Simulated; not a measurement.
**Cl on a two-dimensional sheet of ZrS₂ of the 1H type: a probe moved over the surface at fixed height**

A grid of calculations on Cl on a two-dimensional sheet of ZrS₂ of the 1H type (3 atoms of substrate and one adsorbate in a 1 × 1 cell), to see where the energy is lowest and how it rises around there.

Method: DFT PBE+D3(BJ), scalar-relativistic, plane waves, PAW.

2 further runs of the same task are left out: 2 set aside as unsound or not needed.

## (1) The starting structure

The structure is trigonal, space group P3m1 (No. 156). The conventional cell has a = 3.542 Å, b = 3.542 Å, c = 20.451 Å, α = 90.00°, β = 90.00°, γ = 120.00°. Zr (site symmetry 3m) has 6 S at 2.58 Å in its first shell of neighbours. S (site symmetry 3m) is surrounded by 3 Zr at 2.58 Å. Around Cl (site symmetry 3m) lie 6 Cl at 3.54 Å and 3 S at 3.88 Å.

Coordinates:

```xyz
4
Lattice="3.5417 0.0000 0.0000 -1.7709 3.0672 0.0000 0.0000 0.0000 20.4514" Properties=species:S:1:pos:R:3 pbc="T T T"
Zr    0.0000    0.0000    5.5757
S     0.0000    2.0448    7.1514
S     0.0000    2.0448    4.0000
Cl    0.0000    4.0896   10.4514
```


## (2) Plan of the scan

Atoms count from 1 in the order of the input.

Cl is moved over the surface cell at a fixed height above a rigid substrate; the origin of the map has the adsorbate above S2; the height is held at 3.30 Å.

- position of Cl4 along the first surface vector, from above S2: 6 values from 0.000 to 0.833, periodic
- position of Cl4 along the second surface vector, from above S2: 6 values from 0.000 to 0.833, periodic

Nothing else is relaxed. Points are written as (first, second).

The two vectors of the plane (Å): (3.542, 0.000, 0.000); (-1.771, 3.067, 0.000).

Of the runs on the grid, 8 are shown in the steps below; the others differ only in the two coordinates.

## (3) The run at (0/6, 0/6) of the map's two axes

The cell repeats along c, and a dipole correction in the vacuum removes the field between the copies.

Contents of input.yaml:

```yaml
crystal:
  lattice:
    - [3.5417233247, 0.0, 0.0]
    - [-1.7708616623, 3.0672223724, 0.0]
    - [0.0, 0.0, 20.4514113202]
  atoms:
    - { symbol: Zr, position: [0.0, 0.0, 0.2726318283] }
    - { symbol: S, position: [0.3333333333, 0.6666666667, 0.3496781326] }
    - { symbol: S, position: [0.3333333333, 0.6666666667, 0.195585524] }
    - { symbol: Cl, position: [0.3333333333, 0.6666666667, 0.51103619], spin: 1.0 }
basis:
  ecutwfc: 420
kpoints:
  mp_grid: { grid: [9, 9, 1] }
hamiltonian:
  xc: pbe
  pseudopotentials: { kind: paw, paw: { folder: soft_1 } }
  dispersion: d3bj
scf:
  occupations: { method: gaussian, width: 0.05 }
output:
  forces: true
  eigenvalues: true
  populations: true
magnetization:
  spin_polarized: true
efield:
  axis: 3
  dipole_correction: true
  ramp_width: 0.04
```

Launch:

```
$ dft run input.yaml --threads 1 --pin off --max-ram 3072MiB --backend cpu --events-out ev --progress --plain --runs-dir out
```

What it wrote:

```text
Warning: RAYON_NUM_THREADS=1 ignored (pool sized by the plan → 1); use --threads N
Engine: dft, aarch64-unknown-linux-gnu
Pseudopotentials: kind: paw
Pseudopotential: Zr, paw, valence charge 12, recommended cutoff 420 eV (normal), <dir>
Pseudopotential: S, paw, valence charge 6, recommended cutoff 420 eV (normal), <dir>
Pseudopotential: Cl, paw, valence charge 7, recommended cutoff 420 eV (normal), <dir>
Functional definition: PBE
  parameter kappa = 0.804
  parameter beta = 0.06672455060314922
  exchange = pbe_x(kappa = kappa, mu = beta*pi^2/3)
  correlation = pbe_c(beta = beta)
Crystal: 4 atoms, lattice volume = 222.169 Å³
Basis set: ecut = 420 eV, 4311 PW (Γ), exchange–correlation on 48×48×288 points (8 copies of the dense FFT grid, shifted against one another)
Bands: 20, of which v1, the nominal top of the filled ones, is band 16 counted from 1 (15 counted from 0)
Symmetry: 6 space group operations
k-points: 12 of 81 (time reversal used)
Non-local potential: Zr, projectors of the file, l = 0: 3, l = 1: 2, l = 2: 2, l = 3: 1
Non-local potential: S, projectors of the file, l = 0: 2, l = 1: 2, l = 2: 1
Non-local potential: Cl, projectors of the file, l = 0: 2, l = 1: 2, l = 2: 1
PAW form: soft (Blöchl's): semilocal exchange-correlation on the pseudo side does not see the compensation charge
PAW one-centre angular grid: Zr, 590 points (default); XC on 64 Gauss nodes
PAW one-centre angular grid: S, 110 points (default); XC on 64 Gauss nodes
PAW one-centre angular grid: Cl, 110 points (default); XC on 64 Gauss nodes
Starting moments: Σ|m| = 1 μB on 1 of 4 sites
Initial wavefunctions: pseudopotential atomic-orbital guess
Functional: x = pbe(κ = 0.804, μ = 0.2195149727645171), c = pbe(β = 0.06672455060314922)
SCF iter   1: F=—  HF=-7072.212297 eV  |F-HF|=—  |Δ(HF+E_count)|=         —  Δρ=1.40e-2 (↑1.40e-2 ↓1.40e-2)  dr2=2.79e0  dr2_m=8.58e-3  M=1.000 μB ∫|m|=1.004 μB  β_m=1.00  ethr=3.10e-3  p=-0.000 e·Å  D=-4.16e-7 V/Å  ΔV_dip=0.00 eV  dr2_dipole=8.75e-3  V_vac-E_F(+/−)=7.77/7.77 eV  ⟨swp⟩=11.4  Hψ=3429  notcnv=0
Mixer restart at iter 1: flushing history
efield: sawtooth ramp at fractional position 0.8333 (placed from the atoms, in the widest stretch of the axis that holds none; the zero of the levels goes with the place), width 0.0400; the density the first Hamiltonian is built on has a dipole p = -0.000 e·Å; the dipole correction subtracts the counter field D = -4.16e-7 V/Å, which shifts the + side's vacuum level by +0.00 eV against the − side's; the planar-averaged density in the ramp window peaks in size at 5.6e-7 e/Å³
preconditioner: auto → LDOS  [metal: Δε(μ)=0.023 eV  Ē_g=7.997 eV  σ=0.050 eV  W_gap=0.25  n_scr=12 (ndim 8)  ℏωp=11.9 eV  f_vac=0.515  D(μ)=7.36/eV (n_scr^D=68)]
spin=Collinear: LDOS preconditioning applied to the charge; magnetization (m = ρ↑ − ρ↓) channel mixes plain (no charge-response kernel on spin).
SCF iter   2: F=—  HF=-7071.634075 eV  |F-HF|=—  |Δ(HF+E_count)|=   5.78e-1  Δρ=8.38e-3 (↑7.99e-3 ↓8.38e-3)  dr2=7.98e-1  dr2_m=2.72e-3  M=1.000 μB ∫|m|=1.011 μB  β_m=0.46  ethr=3.10e-3  p=-0.028 e·Å  D=-2.25e-2 V/Å  ΔV_dip=0.46 eV  dr2_dipole=2.89e-3  V_vac-E_F(+/−)=7.84/7.38 eV  ⟨swp⟩=2.8  Hψ=979  notcnv=0  defer=5
density mixer auto → msr1: a metal under ldos (density of states about μ 1.10 of a free-electron gas's, 12 screened modes)
SCF iter   3: F=—  HF=-7071.475280 eV  |F-HF|=—  |Δ(HF+E_count)|=   1.59e-1  Δρ=2.99e-3 (↑2.70e-3 ↓2.99e-3)  dr2=4.83e-2  dr2_m=7.81e-4  M=1.000 μB ∫|m|=1.021 μB  β_m=0.68  ethr=2.57e-3  p=-0.065 e·Å  D=-5.33e-2 V/Å  ΔV_dip=1.09 eV  dr2_dipole=2.87e-3  V_vac-E_F(+/−)=7.95/6.86 eV  ⟨swp⟩=2.5  Hψ=854  notcnv=0  defer=5
SCF iter   4: F=—  HF=-7071.480941 eV  |F-HF|=—  |Δ(HF+E_count)|=   5.66e-3  Δρ=8.65e-4 (↑8.05e-4 ↓8.65e-4)  dr2=1.22e-2  dr2_m=3.54e-5  M=1.000 μB ∫|m|=1.022 μB  β_m=0.66  ethr=1.56e-4  p=-0.080 e·Å  D=-6.50e-2 V/Å  ΔV_dip=1.33 eV  dr2_dipole=4.78e-4  V_vac-E_F(+/−)=8.01/6.68 eV  ⟨swp⟩=2.4  Hψ=961  notcnv=0  defer=5
SCF iter   5: F=—  HF=-7071.478925 eV  |F-HF|=—  |Δ(HF+E_count)|=   2.02e-3  Δρ=3.28e-4 (↑2.83e-4 ↓3.28e-4)  dr2=2.38e-3  dr2_m=2.83e-5  M=1.000 μB ∫|m|=1.022 μB  β_m=0.83  ethr=3.92e-5  p=-0.087 e·Å  D=-7.08e-2 V/Å  ΔV_dip=1.45 eV  dr2_dipole=4.47e-4  V_vac-E_F(+/−)=8.04/6.60 eV  ⟨swp⟩=2.3  Hψ=752  notcnv=0  defer=5
SCF iter   6: F=—  HF=-7071.478956 eV  |F-HF|=—  |Δ(HF+E_count)|=   3.12e-5  Δρ=2.00e-4 (↑1.73e-4 ↓2.00e-4)  dr2=1.18e-3  dr2_m=6.96e-6  M=1.000 μB ∫|m|=1.022 μB  β_m=0.79  ethr=7.68e-6  p=-0.093 e·Å  D=-7.54e-2 V/Å  ΔV_dip=1.54 eV  dr2_dipole=3.46e-4  V_vac-E_F(+/−)=8.08/6.53 eV  ⟨swp⟩=2.3  Hψ=709  notcnv=0  defer=5
SCF iter   7: F=—  HF=-7071.478865 eV  |F-HF|=—  |Δ(HF+E_count)|=   9.15e-5  Δρ=1.15e-4 (↑1.15e-4 ↓1.14e-4)  dr2=4.54e-4  dr2_m=1.08e-6  M=1.000 μB ∫|m|=1.022 μB  β_m=0.88  ethr=3.81e-6  p=-0.094 e·Å  D=-7.65e-2 V/Å  ΔV_dip=1.56 eV  dr2_dipole=9.64e-5  V_vac-E_F(+/−)=8.08/6.52 eV  ⟨swp⟩=1.0  Hψ=480  notcnv=0  defer=5
SCF iter   8: F=—  HF=-7071.478834 eV  |F-HF|=—  |Δ(HF+E_count)|=   3.11e-5  Δρ=6.69e-5 (↑4.14e-5 ↓6.69e-5)  dr2=3.78e-5  dr2_m=2.03e-6  M=1.000 μB ∫|m|=1.023 μB  β_m=0.94  ethr=1.46e-6  p=-0.094 e·Å  D=-7.67e-2 V/Å  ΔV_dip=1.57 eV  dr2_dipole=2.84e-7  V_vac-E_F(+/−)=8.08/6.51 eV  ⟨swp⟩=2.7  Hψ=734  notcnv=0  defer=5
SCF iter   9: F=—  HF=-7071.478831 eV  |F-HF|=—  |Δ(HF+E_count)|=   2.93e-6  Δρ=1.88e-5 (↑1.85e-5 ↓1.88e-5)  dr2=6.07e-6  dr2_m=3.22e-8  M=1.000 μB ∫|m|=1.023 μB  β_m=0.88  ethr=1.22e-7  p=-0.094 e·Å  D=-7.65e-2 V/Å  ΔV_dip=1.56 eV  dr2_dipole=2.03e-8  V_vac-E_F(+/−)=8.08/6.51 eV  ⟨swp⟩=2.2  Hψ=764  notcnv=0  defer=5
SCF iter  10: F=—  HF=-7071.478830 eV  |F-HF|=—  |Δ(HF+E_count)|=   4.11e-7  Δρ=6.95e-6 (↑6.82e-6 ↓6.95e-6)  dr2=1.07e-6  dr2_m=1.62e-8  M=1.000 μB ∫|m|=1.023 μB  β_m=0.86  ethr=1.96e-8  p=-0.094 e·Å  D=-7.64e-2 V/Å  ΔV_dip=1.56 eV  dr2_dipole=5.85e-10  V_vac-E_F(+/−)=8.08/6.51 eV  ⟨swp⟩=2.6  Hψ=837  notcnv=0  defer=5
SCF iter  11: F=—  HF=-7071.478830 eV  |F-HF|=—  |Δ(HF+E_count)|=   4.25e-8  Δρ=3.90e-6 (↑3.15e-6 ↓3.90e-6)  dr2=1.36e-7  dr2_m=8.11e-9  M=1.000 μB ∫|m|=1.023 μB  β_m=0.81  ethr=3.47e-9  p=-0.094 e·Å  D=-7.64e-2 V/Å  ΔV_dip=1.56 eV  dr2_dipole=3.37e-8  V_vac-E_F(+/−)=8.08/6.51 eV  ⟨swp⟩=2.2  Hψ=808  notcnv=0  defer=5
SCF iter  12: F=—  HF=-7071.478830 eV  |F-HF|=—  |Δ(HF+E_count)|=   3.51e-8  Δρ=1.37e-6 (↑1.28e-6 ↓1.37e-6)  dr2=2.14e-8  dr2_m=1.48e-9  M=1.000 μB ∫|m|=1.023 μB  β_m=0.77  ethr=4.39e-10  p=-0.094 e·Å  D=-7.63e-2 V/Å  ΔV_dip=1.56 eV  dr2_dipole=1.27e-9  V_vac-E_F(+/−)=8.08/6.51 eV  ⟨swp⟩=2.1  Hψ=813  notcnv=0  defer=5
SCF iter  13: F=-7071.478830 eV  HF=-7071.478830 eV  |F-HF|=1.07e-9  |Δ(HF+E_count)|=   1.41e-8  Δρ=3.97e-7 (↑2.38e-7 ↓3.97e-7)  dr2=1.68e-9  dr2_m=1.07e-10  M=1.000 μB ∫|m|=1.023 μB  ethr=6.90e-11  p=-0.094 e·Å  D=-7.63e-2 V/Å  ΔV_dip=1.56 eV  dr2_dipole=6.13e-10  V_vac-E_F(+/−)=8.07/6.51 eV  ⟨swp⟩=5.4  Hψ=2115  notcnv=0
SCF 1 converged in 13 iterations: F = -7071.478830 eV  dr2 = 1.68e-9
SCF converged after 13 iterations
Magnetization: 1.0000 μB (16.0000 up, 15.0000 down)
Absolute magnetization: 1.0227 μB (∫|ρ↑−ρ↓|, with the PAW one-centre terms)
Spin contamination: 0.0033 ħ² per cell (⟨S²⟩ above its minimum at these occupations)
Per-site moments (μB) at R_I (Å): [(-0.0036440725507330715, 1.064866681750028), (0.04441824071997329, 1.0648666817500283), (0.027895763969125634, 1.064866681750028), (0.8797785256576784, 1.3612500007077841)]
Free energy (F): -7071.478830 eV
Harris-Foulkes:  -7071.478830 eV  (|F-HF|=1.07e-9)
Internal energy: -7071.469203 eV  (E = F + TS)
E sigma→0 (E₀):  -7071.474017 eV
Entropy (-TS):   -0.009628 eV (-2.407 meV/atom)
Fermi energy:    -2.005447 eV
Dipole field:    D = -0.076286 V/Å  (p = -0.093663 e·Å, saw-weighted, corrected)
Work function:   Φ+ = 8.0745 eV   Φ− = 6.5144 eV
Levels:          The Fermi level and band energies are counted from a zero that moves with the ramp; work functions are not
--- Per-component energies (eV) ---
  E_band       = -424.244423
  E_kinetic    = 676.300971
  E_local      = -11902.141834  (includes V_loc(G=0)·N_el)
  E_nonlocal   = 173.630817
  E_hartree    = 5603.445153
  E_xc         = -438.096600
  E_vxc        = -461.939212  (∫ρ·V_xc dr)
  E_paw        = -4839.292422  (= ΣΔE_a)
  E_vpaw       = -115.690565  (= ΣTr[D̂ρ^β])
  E_aug_tail   = 0.000087  (compensation charges beyond the density's cutoff)
  E_efield     = 0.003573  (sawtooth field / dipole correction)
  E_vefield    = -1.291255  (∫n·V_field dr)
  E_ewald      = 3655.616427
  E_disp       = -0.935373  (pairwise vdW)
  E_smearing   = -0.009628  (= −TS)
  E_closure    = -0.000000  (closes the sum)
  Σ components = -7071.478830   (vs F -7071.478830, Δ=0.00e0)
--- Forces (eV/Å), atoms counted from 1 ---
  atom   1  Zr     0.00000000    -0.00000000     0.24618558
  atom   2  S      0.00000000    -0.00000000    -0.17684905
  atom   3  S      0.00000000    -0.00000000    -0.05023446
  atom   4  Cl     0.00000000    -0.00000000    -0.01910831
  max |Σ_I F_I| component: 6.24e-6 eV/Å
--- Band table (eV; the first three rows and the last of 24) ---
  k-point 0 ↑: bands = ["-50.7740", "-28.8017", "-28.6973", "-28.6973", "-15.7053", "-14.6475", "-13.4477", "-6.1699", "-3.8528", "-3.8528", "-3.6029", "-2.9037", "-2.9037", "-2.4335", "-2.4335", "-2.3708", "0.1902", "1.5217", "1.5217", "1.6232"]
  k-point 1 ↑: bands = ["-50.7705", "-28.7923", "-28.7397", "-28.7064", "-15.6613", "-14.5267", "-13.4270", "-6.0175", "-4.2218", "-3.7354", "-3.6712", "-3.2058", "-3.1060", "-2.7090", "-2.4879", "-2.2265", "-0.1141", "1.4892", "1.5560", "1.6195"]
  k-point 2 ↑: bands = ["-50.7618", "-28.8453", "-28.7684", "-28.7295", "-15.5465", "-14.2110", "-13.3727", "-5.6954", "-4.8913", "-4.1680", "-3.5326", "-3.4427", "-3.3469", "-3.2854", "-2.6198", "-2.2527", "-0.8037", "1.4793", "1.7116", "1.8063"]
  k-point 11 ↓: bands = ["-50.7438", "-28.9745", "-28.9141", "-28.7130", "-14.2849", "-13.3353", "-13.1611", "-5.7822", "-5.1854", "-4.8157", "-4.6710", "-3.7615", "-3.0783", "-2.8995", "-2.8871", "-2.0255", "-0.6888", "0.8512", "2.8916", "2.9601"]
--- Löwdin populations: 4 sites ---
  site symbol       q [e]    m [muB]
     0     Zr     11.2781    -0.0125
     1      S      6.2193     0.0573
     2      S      6.2862     0.0397
     3     Cl      7.0562     0.9168
  spilling = 0.005165 (of n_electrons = 31.000000)
```

Run time: 17 s. Hardware: 1 thread of Arm Neoverse V1, shared host; peak memory 0.43 GiB.

Read from this run: work function 8.07 eV (top face), 6.51 eV (bottom face); dipole along +c -0.094 e·Å per cell.

## (4) The run at (2/6, 4/6) of the map's two axes

Changes to input.yaml since step 3:

```diff
@@ -9,3 +9,3 @@
     - { symbol: S, position: [0.3333333333, 0.6666666667, 0.195585524] }
-    - { symbol: Cl, position: [0.3333333333, 0.6666666667, 0.51103619], spin: 1.0 }
+    - { symbol: Cl, position: [0.6666666667, 1.3333333333, 0.51103619], spin: 1.0 }
 basis:
```

Launch:

```
$ dft run input.yaml --threads 1 --pin off --max-ram 3072MiB --backend cpu --events-out ev --progress --plain --runs-dir out
```

What it wrote:

```text
[... 47 lines left out ...]
SCF 1 converged in 15 iterations: F = -7071.517079 eV  dr2 = 9.81e-9
this state was not tested for a lower state beside it, because the mixer in use, unlike msr1, does not test its closes by its own steps (another_mixer; see scf.mixing.algorithm and scf.lower_state_search)
SCF converged after 15 iterations
Magnetization: 0.9956 μB (15.9978 up, 15.0022 down)
Absolute magnetization: 1.0172 μB (∫|ρ↑−ρ↓|, with the PAW one-centre terms)
Spin contamination: 0.0028 ħ² per cell (⟨S²⟩ above its minimum at these occupations)
Per-site moments (μB) at R_I (Å): [(-0.0037039748111974053, 1.064866681750028), (0.030497203241765285, 1.0648666817500283), (0.02509331703035511, 1.064866681750028), (0.9105174524598546, 1.4609608714468278)]
Free energy (F): -7071.517079 eV
Harris-Foulkes:  -7071.517079 eV  (|F-HF|=1.16e-8)
Internal energy: -7071.514085 eV  (E = F + TS)
E sigma→0 (E₀):  -7071.515582 eV
Entropy (-TS):   -0.002994 eV (-0.748 meV/atom)
Fermi energy:    -2.162563 eV
Dipole field:    D = -0.077873 V/Å  (p = -0.095611 e·Å, saw-weighted, corrected)
Work function:   Φ+ = 8.2485 eV   Φ− = 6.6559 eV
Levels:          The Fermi level and band energies are counted from a zero that moves with the ramp; work functions are not
--- Per-component energies (eV) ---
  E_band       = -424.355394
  E_kinetic    = 676.074526
  E_local      = -11898.323241  (includes V_loc(G=0)·N_el)
  E_nonlocal   = 173.588748
  E_hartree    = 5601.586231
  E_xc         = -438.052887
  E_vxc        = -461.869475  (∫ρ·V_xc dr)
  E_paw        = -4839.284082  (= ΣΔE_a)
  E_vpaw       = -115.683938  (= ΣTr[D̂ρ^β])
  E_aug_tail   = 0.000087  (compensation charges beyond the density's cutoff)
  E_efield     = 0.003723  (sawtooth field / dipole correction)
  E_vefield    = -1.317955  (∫n·V_field dr)
  E_ewald      = 3653.831075
  E_disp       = -0.938264  (pairwise vdW)
  E_smearing   = -0.002994  (= −TS)
  E_closure    = -0.000000  (closes the sum)
  Σ components = -7071.517079   (vs F -7071.517079, Δ=0.00e0)
--- Forces (eV/Å), atoms counted from 1 ---
  atom   1  Zr     0.00000000    -0.00000000     0.21576619
  atom   2  S      0.00000000    -0.00000000    -0.08645135
  atom   3  S      0.00000000    -0.00000000    -0.02698266
  atom   4  Cl     0.00000000     0.00000000    -0.10233162
  max |Σ_I F_I| component: 5.67e-7 eV/Å
--- Band table (eV; the first three rows and the last of 24) ---
  k-point 0 ↑: bands = ["-50.7680", "-28.7962", "-28.6898", "-28.6898", "-15.7977", "-14.6203", "-13.4155", "-6.1225", "-3.8322", "-3.8322", "-3.4638", "-2.8783", "-2.8783", "-2.6049", "-2.6049", "-2.4338", "0.1805", "1.5391", "1.5391", "1.6454"]
  k-point 1 ↑: bands = ["-50.7645", "-28.7868", "-28.7321", "-28.6989", "-15.7533", "-14.4993", "-13.3950", "-5.9684", "-4.2011", "-3.7144", "-3.5664", "-3.1512", "-3.0815", "-2.8848", "-2.6585", "-2.2785", "-0.1161", "1.5045", "1.5761", "1.6370"]
  k-point 2 ↑: bands = ["-50.7557", "-28.8376", "-28.7630", "-28.7220", "-15.6375", "-14.1831", "-13.3407", "-5.6467", "-4.8629", "-4.1321", "-3.5122", "-3.5113", "-3.4169", "-3.1432", "-2.7895", "-2.3360", "-0.7977", "1.4973", "1.7187", "1.8249"]
  k-point 11 ↓: bands = ["-50.7375", "-28.9662", "-28.9059", "-28.7076", "-14.3372", "-13.3203", "-13.1390", "-5.7652", "-5.1640", "-4.7958", "-4.6201", "-3.7376", "-3.0919", "-2.9485", "-2.7239", "-2.3447", "-0.6686", "0.8665", "2.9294", "2.9523"]
--- Löwdin populations: 4 sites ---
  site symbol       q [e]    m [muB]
     0     Zr     11.2724    -0.0099
     1      S      6.2267     0.0401
     2      S      6.2871     0.0364
     3     Cl      7.0539     0.9293
  spilling = 0.005160 (of n_electrons = 31.000000)
```

Wall time 18 s (1 thread of Arm Neoverse V1, shared host); peak memory 0.43 GiB.

This gives work function 8.25 eV (top face), 6.66 eV (bottom face); dipole along +c -0.096 e·Å per cell.

## (5) Point (4/6, 2/6) of the map's two axes

Changes to input.yaml since step 4:

```diff
@@ -9,3 +9,3 @@
     - { symbol: S, position: [0.3333333333, 0.6666666667, 0.195585524] }
-    - { symbol: Cl, position: [0.6666666667, 1.3333333333, 0.51103619], spin: 1.0 }
+    - { symbol: Cl, position: [1.0, 1.0, 0.51103619], spin: 1.0 }
 basis:
```

Launch:

```
$ dft run input.yaml --threads 1 --pin off --max-ram 3072MiB --backend cpu --events-out ev --progress --plain --runs-dir out
```

What it wrote:

```text
[... 47 lines left out ...]
SCF 1 converged in 15 iterations: F = -7071.511395 eV  dr2 = 1.31e-8
this state was not tested for a lower state beside it, because the mixer in use, unlike msr1, does not test its closes by its own steps (another_mixer; see scf.mixing.algorithm and scf.lower_state_search)
SCF converged after 15 iterations
Magnetization: 0.9954 μB (15.9977 up, 15.0023 down)
Absolute magnetization: 1.0159 μB (∫|ρ↑−ρ↓|, with the PAW one-centre terms)
Spin contamination: 0.0029 ħ² per cell (⟨S²⟩ above its minimum at these occupations)
Per-site moments (μB) at R_I (Å): [(-0.003382518721045873, 1.064866681750028), (0.028675378995982947, 1.0648666817500283), (0.024310643686935817, 1.064866681750028), (0.9123493969476089, 1.4609608714468278)]
Free energy (F): -7071.511395 eV
Harris-Foulkes:  -7071.511395 eV  (|F-HF|=1.76e-8)
Internal energy: -7071.508312 eV  (E = F + TS)
E sigma→0 (E₀):  -7071.509854 eV
Entropy (-TS):   -0.003083 eV (-0.771 meV/atom)
Fermi energy:    -2.164940 eV
Dipole field:    D = -0.078776 V/Å  (p = -0.096720 e·Å, saw-weighted, corrected)
Work function:   Φ+ = 8.2612 eV   Φ− = 6.6501 eV
Levels:          The Fermi level and band energies are counted from a zero that moves with the ramp; work functions are not
--- Per-component energies (eV) ---
  E_band       = -424.382180
  E_kinetic    = 676.118891
  E_local      = -11898.614502  (includes V_loc(G=0)·N_el)
  E_nonlocal   = 173.594968
  E_hartree    = 5601.713466
  E_xc         = -438.072914
  E_vxc        = -461.895063  (∫ρ·V_xc dr)
  E_paw        = -4839.286254  (= ΣΔE_a)
  E_vpaw       = -115.685531  (= ΣTr[D̂ρ^β])
  E_aug_tail   = 0.000087  (compensation charges beyond the density's cutoff)
  E_efield     = 0.003810  (sawtooth field / dipole correction)
  E_vefield    = -1.333158  (∫n·V_field dr)
  E_ewald      = 3653.972328
  E_disp       = -0.938193  (pairwise vdW)
  E_smearing   = -0.003083  (= −TS)
  E_closure    = 0.000000  (closes the sum)
  Σ components = -7071.511395   (vs F -7071.511395, Δ=0.00e0)
--- Forces (eV/Å), atoms counted from 1 ---
  atom   1  Zr     0.00000000    -0.00000000     0.20729983
  atom   2  S      0.00000000    -0.00000000    -0.10182104
  atom   3  S      0.00000000     0.00000000    -0.01999494
  atom   4  Cl     0.00000000     0.00000000    -0.08550233
  max |Σ_I F_I| component: 1.85e-5 eV/Å
--- Band table (eV; the first three rows and the last of 24) ---
  k-point 0 ↑: bands = ["-50.7731", "-28.8009", "-28.6950", "-28.6950", "-15.7944", "-14.6210", "-13.4153", "-6.1242", "-3.8347", "-3.8347", "-3.4583", "-2.8800", "-2.8800", "-2.6035", "-2.6035", "-2.4296", "0.1759", "1.5352", "1.5352", "1.6434"]
  k-point 1 ↑: bands = ["-50.7697", "-28.7915", "-28.7373", "-28.7041", "-15.7500", "-14.5000", "-13.3947", "-5.9699", "-4.2036", "-3.7168", "-3.5683", "-3.1404", "-3.0828", "-2.8862", "-2.6575", "-2.2765", "-0.1205", "1.4999", "1.5734", "1.6345"]
  k-point 2 ↑: bands = ["-50.7609", "-28.8428", "-28.7677", "-28.7272", "-15.6342", "-14.1837", "-13.3404", "-5.6480", "-4.8657", "-4.1344", "-3.5191", "-3.5155", "-3.4170", "-3.1204", "-2.7887", "-2.3392", "-0.8022", "1.4940", "1.7153", "1.8205"]
  k-point 11 ↓: bands = ["-50.7424", "-28.9710", "-28.9107", "-28.7120", "-14.3312", "-13.3233", "-13.1389", "-5.7669", "-5.1689", "-4.7948", "-4.6223", "-3.7478", "-3.0901", "-2.9562", "-2.7228", "-2.3107", "-0.6752", "0.8646", "2.9024", "2.9484"]
--- Löwdin populations: 4 sites ---
  site symbol       q [e]    m [muB]
     0     Zr     11.2713    -0.0090
     1      S      6.2277     0.0380
     2      S      6.2872     0.0353
     3     Cl      7.0538     0.9314
  spilling = 0.005164 (of n_electrons = 31.000000)
```

Run time: 18 s. Hardware: 1 thread of Arm Neoverse V1, shared host; peak memory 0.43 GiB.

From the log: work function 8.26 eV (top face), 6.65 eV (bottom face); dipole along +c -0.097 e·Å per cell.

(Part 1 of 4 ends here.)
